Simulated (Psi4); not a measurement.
**M06-2X/cc-pVTZ (density fitting, sweep point 3) run of C3H4AlF (SMILES C#[C][Al]([CH3])[F])**

Aim: the energy change on altering one bond length of C3H4AlF at M06-2X/cc-pVTZ (density fitting, sweep point 3), from 2 runs. 

Program for the calculation: Psi4 1.11.

## (1) Starting point

C3H4AlF has 9 atoms, charge 0, and is taken as a singlet. As SMILES, `C#[C][Al]([CH3])[F]`. The shape is that of a PBE0-D4/def2-TZVP optimisation.

Bond lengths: C1–C2 1.210 Å, C2–Al3 1.900 Å, Al3–C4 1.931 Å, Al3–F5 1.650 Å, C1–H6 1.067 Å, C4–H7 1.094 Å, C4–H8 1.094 Å, C4–H9 1.092 Å. Some angles: C1–C2–Al3 177.8°, C2–Al3–C4 124.6°, C2–Al3–F5 116.1°, C4–Al3–F5 119.2°, C2–C1–H6 179.6°, Al3–C4–H7 110.8°, Al3–C4–H8 110.9°, Al3–C4–H9 112.0°, H7–C4–H8 106.6°, H7–C4–H9 108.1°.

## (2) A single-point energy at M06-2X/cc-pVTZ (density fitting, sweep point 3)

File calc.in:

```
memory 1600 MB

molecule {
  0 1
  C      0.214800     2.769900     0.344200
  C      0.305500     1.631300    -0.055000
  Al     0.406600    -0.178300    -0.626600
  C     -0.438400    -1.662200     0.274100
  F      1.286200    -0.460300    -1.993400
  H      0.139200     3.776200     0.690400
  H     -1.159600    -2.156900    -0.383600
  H      0.298900    -2.419800     0.555700
  H     -0.964600    -1.346100     1.177300
  symmetry c1
}

set globals {
  reference            rks
  puream               true
  scf_type             df
  dft_radial_points    99
  dft_spherical_points 590
}

energy("m06-2x/cc-pVTZ")
print_variables()
```

On the command line:

```sh
$ psi4 -i calc.in -o calc.out -n 1
```

calc.out:

```text
[...]
  Running in c1 symmetry.
[...]
  Nuclear repulsion =  179.125009427369434
[...]
  Multiplicity = 1
[...]
  Nalpha       = 22
  Nbeta        = 22
[...]
    Number of basis functions: 210
[...]
   @DF-RKS iter   1:  -458.64535735456315   -9.33158e-01   4.41981e-03 ADIIS/DIIS
[...]
   @DF-RKS iter   9:  -459.02350162238969   -5.35667e-08   2.72815e-07 DIIS
[...]
    Orbital Energies [Eh]
    ---------------------
    Doubly Occupied:
       1A    -56.887138     2A    -25.194682     3A    -10.550635
       4A    -10.524343     5A    -10.519402     6A     -4.397625
       7A     -2.903136     8A     -2.899298     9A     -2.897398
      10A     -1.281024    11A     -0.842685    12A     -0.781313
      13A     -0.622702    14A     -0.553229    15A     -0.503497
      16A     -0.497023    17A     -0.478074    18A     -0.468127
      19A     -0.464667    20A     -0.374053    21A     -0.357301
      22A     -0.351965
[...]
  @DF-RKS Final Energy:  -459.02350162238969
   => Energetics <=
    Nuclear Repulsion Energy =            179.1250094273694344
    One-Electron Energy =                -989.1969447345228446
    Two-Electron Energy =                 373.4647624592482202
    DFT Exchange-Correlation Energy =     -22.4163287744845405
    Empirical Dispersion Energy =           0.0000000000000000
    VV10 Nonlocal Energy =                  0.0000000000000000
    Total Energy =                       -459.0235016223896878
[...]
 Multipole Moments:
 ------------------------------------------------------------------------------------
     Multipole            Electronic (a.u.)      Nuclear  (a.u.)        Total (a.u.)
 ------------------------------------------------------------------------------------
 L = 1.  Multiply by 2.5417464519 to convert [e a0] to [Debye]
 Dipole X            :          3.4925755           -3.9289762           -0.4364007
 Dipole Y            :          1.8546186           -1.7874409            0.0671777
 Dipole Z            :         -4.7173392            5.3780094            0.6606701
 Magnitude           :                                                    0.7946342
[...]
```

It took 92 s on 1 thread of Intel Xeon at 2.60GHz (Ice Lake), shared host; peak memory 1.4 GiB.

## (3) The distorted shape, same level

File input.in:

```
memory 1.6 GB

molecule m {
  0 1
  C     -0.225009     2.910903     1.027614
  C     -0.134309     1.772303     0.628414
  Al    -0.033209    -0.037297     0.056814
  C     -0.878209    -1.521197     0.957514
  F      1.286200    -0.460300    -1.993400
  H     -0.300609     3.917203     1.373814
  H     -1.599409    -2.015897     0.299814
  H     -0.140909    -2.278797     1.239114
  H     -1.404409    -1.205097     1.860714
  units angstrom
  symmetry c1
}

set basis cc-pVTZ
set reference rks
set puream true
set scf_type df
set dft_radial_points 99
set dft_spherical_points 590

E, wfn = energy('m06-2x', return_wfn=True)
print_variables()
```

On the command line:

```sh
$ psi4 -i input.in -o input.out -n 1
```

input.out:

```text
[...]
  Running in c1 symmetry.
[...]
  Nuclear repulsion =  161.409170252169702
[...]
  Multiplicity = 1
[...]
  Nalpha       = 22
  Nbeta        = 22
[...]
    Number of basis functions: 210
[...]
   @DF-RKS iter   1:  -458.48715154136630   -1.03729e+00   4.60501e-03 DIIS/ADIIS
[...]
   @DF-RKS iter  10:  -458.90687051608916   -1.27620e-07   3.25066e-07 DIIS
[...]
    Orbital Energies [Eh]
    ---------------------
    Doubly Occupied:
       1A    -56.962088     2A    -25.095981     3A    -10.577814
       4A    -10.553238     5A    -10.551792     6A     -4.463871
       7A     -2.968950     8A     -2.964750     9A     -2.963006
      10A     -1.136393    11A     -0.867215    12A     -0.810695
      13A     -0.645010    14A     -0.531769    15A     -0.498856
      16A     -0.496619    17A     -0.416030    18A     -0.384986
      19A     -0.381704    20A     -0.367749    21A     -0.367005
      22A     -0.366711
[...]
  @DF-RKS Final Energy:  -458.90687051608916
   => Energetics <=
    Nuclear Repulsion Energy =            161.4091702521697016
    One-Electron Energy =                -953.5467735668685236
    Two-Electron Energy =                 355.5819987096239174
    DFT Exchange-Correlation Energy =     -22.3512659110142522
    Empirical Dispersion Energy =           0.0000000000000000
    VV10 Nonlocal Energy =                  0.0000000000000000
    Total Energy =                       -458.9068705160891568
[...]
 Multipole Moments:
 ------------------------------------------------------------------------------------
     Multipole            Electronic (a.u.)      Nuclear  (a.u.)        Total (a.u.)
 ------------------------------------------------------------------------------------
 L = 1.  Multiply by 2.5417464519 to convert [e a0] to [Debye]
 Dipole X            :          3.2261537           -4.5264198           -1.3002661
 Dipole Y            :          1.9762332           -1.5959002            0.3803330
 Dipole Z            :         -4.2954066            6.3063699            2.0109633
 Magnitude           :                                                    2.4247306
[...]
```

It took 1.7 min on 1 thread of Intel Xeon at 2.60GHz (Ice Lake), shared host; peak memory 1.3 GiB.

## (4) What came out

Level: M06-2X/cc-pVTZ (density fitting, sweep point 3).

| quantity | value |
| --- | --- |
| first shape: total energy | -459.02350 Eh |
| first shape: dipole moment | 2.02 D |
| first shape: HOMO energy | -9.58 eV |
| first shape: LUMO energy | -0.62 eV |
| first shape: HOMO–LUMO gap | 8.96 eV |
| distorted shape: total energy | -458.90687 Eh |
| distorted shape: dipole moment | 6.16 D |
| distorted shape: HOMO energy | -9.98 eV |
| distorted shape: LUMO energy | -1.61 eV |
| distorted shape: HOMO–LUMO gap | 8.37 eV |
| energy change with the Al3–F5 bond stretched from 1.650 to 2.474 Å | 3.174 eV |

What this shows: With the Al3–F5 bond stretched from 1.650 to 2.474 Å the energy rises by 3.17 eV (306 kJ/mol). The first shape isn't relaxed at this level, so the change isn't measured from a minimum.
